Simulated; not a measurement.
# Pt: a trial structure relaxed, part 2 of 2

Aim: relax Pt from this start, graphite type (P6_3/mmc, No. 194), and see where it ends.

DFT r2SCAN, scalar-relativistic, plane waves, PAW. Earlier steps stand in the parts before.

## (4) Rough relaxation on the coarse mesh

The input, input.yaml:

```yaml
crystal:
  lattice:
    - [4.3237335648, 0.0, 0.0]
    - [-2.1618667824, 3.7444631063, 0.0]
    - [0.0, 0.0, 4.9781240902]
  atoms:
    - { symbol: Pt, position: [0.0, 0.0, 0.25] }
    - { symbol: Pt, position: [0.0, 0.0, 0.75] }
    - { symbol: Pt, position: [0.3333333333, 0.6666666667, 0.75] }
    - { symbol: Pt, position: [0.6666666667, 0.3333333333, 0.25] }
basis:
  ecutwfc: 500
kpoints:
  mp_grid: { grid: [6, 6, 4] }
hamiltonian:
  xc: r2scan
scf:
  occupations: { method: gaussian, width: 0.1 }
  lower_state_search: "off"
output:
  forces: true
  stress: true
  eigenvalues: true
relax:
  adjacent_minimum: "off"
  f_tol: 0.04
  max_steps: 70
  cell: { stress_tol: 0.4 }
```

The program printed (excerpt; [...] marks lines left out):

```text
Warning: RAYON_NUM_THREADS=1 ignored (pool sized by the plan → 1); use --threads N
[...]
Pseudopotentials: kind: paw
Pseudopotential: Pt, paw, valence charge 18, recommended cutoff 500 eV (meta_gga), Pt.paw
Functional definition: r2SCAN
[...]
Crystal: 4 atoms, lattice volume = 80.596 Å³
Basis set: ecut = 500 eV, 2017 PW (Γ), exchange–correlation on 128×128×160 points (64 copies of the dense FFT grid, shifted against one another)
Bands: 44, of which v1, the nominal top of the filled ones, is band 36 counted from 1 (35 counted from 0)
Symmetry: 24 space group operations
Space group: P63/mmc (ITA 194), of the structure as read, at distance tolerance 4.3e-5 Å
k-points: 21 of 144
[...]
SCF iter   1: F=-50143.226492 eV  HF=-50143.378946 eV  |F-HF|=1.52e-1  |Δ(HF+E_count)|=         —  Δρ=1.92e-2  dr2=2.58e-1  dr2_τ=6.61e-2  ethr=1.77e-3  ⟨swp⟩=5.6  Hψ=3431  notcnv=0  defer=7
[...]
       -0.027096       0.000000      -0.000000
       -0.000000      -0.027096      -0.000000
       -0.000000      -0.000000      -0.028150
  P = ⅓ Tr σ = -0.0274 GPa (-0.274 kbar)
--- Band table (eV; the first three rows and the last of 21) ---
[...]
--- Relaxed structure (3 steps of the walk, 3 accepted, 1 SCFs on fresh bases) ---
  F+E_penalty+E_count = -50143.34348280 eV   max|allowed force component| = 1.145e-16 eV/Å   (the final SCF, on the basis selected at the relaxed cell)
  cell:  # Å, volume = 81.0572 Å³
    - [4.32342606960954, -7.325629336641568e-33, -4.634248347801369e-19]
    - [-2.16171303480477, 3.74419680766577, 2.3171241739006736e-19]
    - [-5.335634815246629e-19, -1.4797109192672788e-33, 5.007313599872473]
  atoms:
    - { symbol: Pt, position: [-3.611118645726067e-35, 1.7144691505917444e-34, 0.25] }
    - { symbol: Pt, position: [-1.2037062152420224e-34, -3.428938301183484e-35, 0.7500000000000001] }
    - { symbol: Pt, position: [0.3333333333333334, 0.666666666666667, 0.7500000000000001] }
    - { symbol: Pt, position: [0.6666666666666669, 0.3333333333333334, 0.25] }
```

Wall time 27 s (1 thread of an x86-64 CPU, shared host); peak memory 0.67 GiB.

The steps of the relaxation:

| step | energy from step 1 (eV/cell) | largest force component (eV/Å) | pressure (GPa) | volume (Å³) |
| --- | --- | --- | --- | --- |
| 1 | 0.0000 | 0.0000 | 0.72 | 80.60 |
| 2 | -0.0010 | 0.0000 | -0.75 | 81.48 |
| 3 | -0.0024 | 0.0000 | -0.03 | 81.06 |
| 4 | -0.0026 | 0.0000 | -0.03 | 81.06 |

Step 1 is the start. Step 4 repeats the geometry before it on a plane-wave basis chosen anew for that cell, so its energy need not be comparable with the rows above.

|  | before | after | change |
| --- | --- | --- | --- |
| a (Å) | 4.324 | 4.323 | 0.0 % |
| b (Å) | 4.324 | 4.323 | 0.0 % |
| c (Å) | 4.978 | 5.007 | +0.6 % |
| volume (Å³/atom) | 20.15 | 20.26 | +0.6 % |
| shortest distance (Å) | 2.489 | 2.496 | +0.3 % |
| space group (0.01 Å) | P6_3/mmc | P6_3/mmc | same |

The run keeps the 24 symmetry operations of the start, so it could not have lowered the symmetry.

## (5) Relaxing cell and atoms

The input, input.yaml:

```yaml
crystal:
  lattice:
    - [4.3234260696, 0.0, 0.0]
    - [-2.1617130348, 3.7441968077, 0.0]
    - [0.0, 0.0, 5.0073135999]
  atoms:
    - { symbol: Pt, position: [0.0, 0.0, 0.25] }
    - { symbol: Pt, position: [0.0, 0.0, 0.75] }
    - { symbol: Pt, position: [0.3333333333, 0.6666666667, 0.75] }
    - { symbol: Pt, position: [0.6666666667, 0.3333333333, 0.25] }
basis:
  ecutwfc: 500
kpoints:
  mp_grid: { grid: [12, 12, 10] }
hamiltonian:
  xc: r2scan
scf:
  occupations: { method: gaussian, width: 0.1 }
output:
  forces: true
  stress: true
  eigenvalues: true
relax:
  adjacent_minimum: "off"
  f_tol: 0.01
  max_steps: 80
  cell: { stress_tol: 0.05 }
```

The program printed (excerpt; [...] marks lines left out):

```text
Warning: RAYON_NUM_THREADS=1 ignored (pool sized by the plan → 1); use --threads N
[...]
[... 3 set-up lines as earlier in the session ...]
[...]
Crystal: 4 atoms, lattice volume = 81.057 Å³
Basis set: ecut = 500 eV, 2053 PW (Γ), exchange–correlation on 128×128×160 points (64 copies of the dense FFT grid, shifted against one another)
Bands: 44, of which v1, the nominal top of the filled ones, is band 36 counted from 1 (35 counted from 0)
[... 2 set-up lines as earlier in the session ...]
k-points: 114 of 1440
[...]
SCF iter   1: F=—  HF=-50143.401160 eV  |F-HF|=—  |Δ(HF+E_count)|=         —  Δρ=1.80e-2  dr2=2.49e-1  dr2_τ=6.49e-2  ethr=1.77e-3  ⟨swp⟩=5.6  Hψ=18295  notcnv=0  defer=29
[...]
       -0.002568      -0.000000      -0.000000
       -0.000000      -0.002568      -0.000000
       -0.000000      -0.000000       0.001651
  P = ⅓ Tr σ = -0.0012 GPa (-0.012 kbar)
--- Band table (eV; the first three rows and the last of 114) ---
[...]
--- Relaxed structure (3 steps of the walk, 3 accepted, 1 SCFs on fresh bases) ---
  F+E_penalty+E_count = -50143.36172884 eV   max|allowed force component| = 3.654e-16 eV/Å   (the final SCF, on the basis selected at the relaxed cell)
  cell:  # Å, volume = 81.1047 Å³
    - [4.323834915621642, 1.5391986622707303e-33, 1.795731772649185e-33]
    - [-2.161917457810821, 3.7445508786984867, -2.31373314825854e-34]
    - [1.7826719528490632e-33, 8.913359764245316e-34, 5.009300834759609]
  atoms:
    - { symbol: Pt, position: [-1.2288452555129884e-33, -2.6061784550293377e-33, 0.25000000000000006] }
    - { symbol: Pt, position: [1.4367283771176935e-33, 2.6061784550293377e-33, 0.7500000000000001] }
    - { symbol: Pt, position: [0.3333333333333333, 0.6666666666666667, 0.7500000000000001] }
    - { symbol: Pt, position: [0.6666666666666667, 0.3333333333333333, 0.25000000000000006] }
```

Run time: 98 s. Hardware: 1 thread of an x86-64 CPU, shared host; peak memory 0.88 GiB.

Step by step:

```
step  E - E(step 1) (eV/cell)  largest force component (eV/Å)  pressure (GPa)  volume (Å³)
   1                   0.0000                          0.0000            0.08        81.06
   2                   0.0000                          0.0000           -0.09        81.15
   3                   0.0000                          0.0000            0.00        81.10
   4                   0.0000                          0.0000            0.00        81.10
```

Step 1 is the start. Step 4 repeats the geometry before it on a plane-wave basis chosen anew for that cell, so its energy need not be comparable with the rows above.

|  | before | after | change |
| --- | --- | --- | --- |
| a (Å) | 4.323 | 4.324 | 0.0 % |
| b (Å) | 4.323 | 4.324 | 0.0 % |
| c (Å) | 5.007 | 5.009 | 0.0 % |
| volume (Å³/atom) | 20.26 | 20.28 | +0.1 % |
| shortest distance (Å) | 2.496 | 2.496 | 0.0 % |
| space group (0.01 Å) | P6_3/mmc | P6_3/mmc | same |

The run keeps the 24 symmetry operations of the start, so it could not have lowered the symmetry.

## (6) Results

What follows sums up all 2 parts. Changes of volume or cell count from the first structure of part 1.

| quantity | value |
| --- | --- |
| cell | a = 4.324 Å, b = 4.324 Å, c = 5.009 Å, α = 90.00°, β = 90.00°, γ = 120.00° |
| space group | P6_3/mmc (No. 194) |
| volume | 20.28 Å³/atom |
| gap on the mesh | none (metal) |

**Reading.** The space group stayed P6_3/mmc, and from the first guess the volume went from 17.05 to 20.28 Å³/atom. The runs treat Pt without spin-orbit coupling.
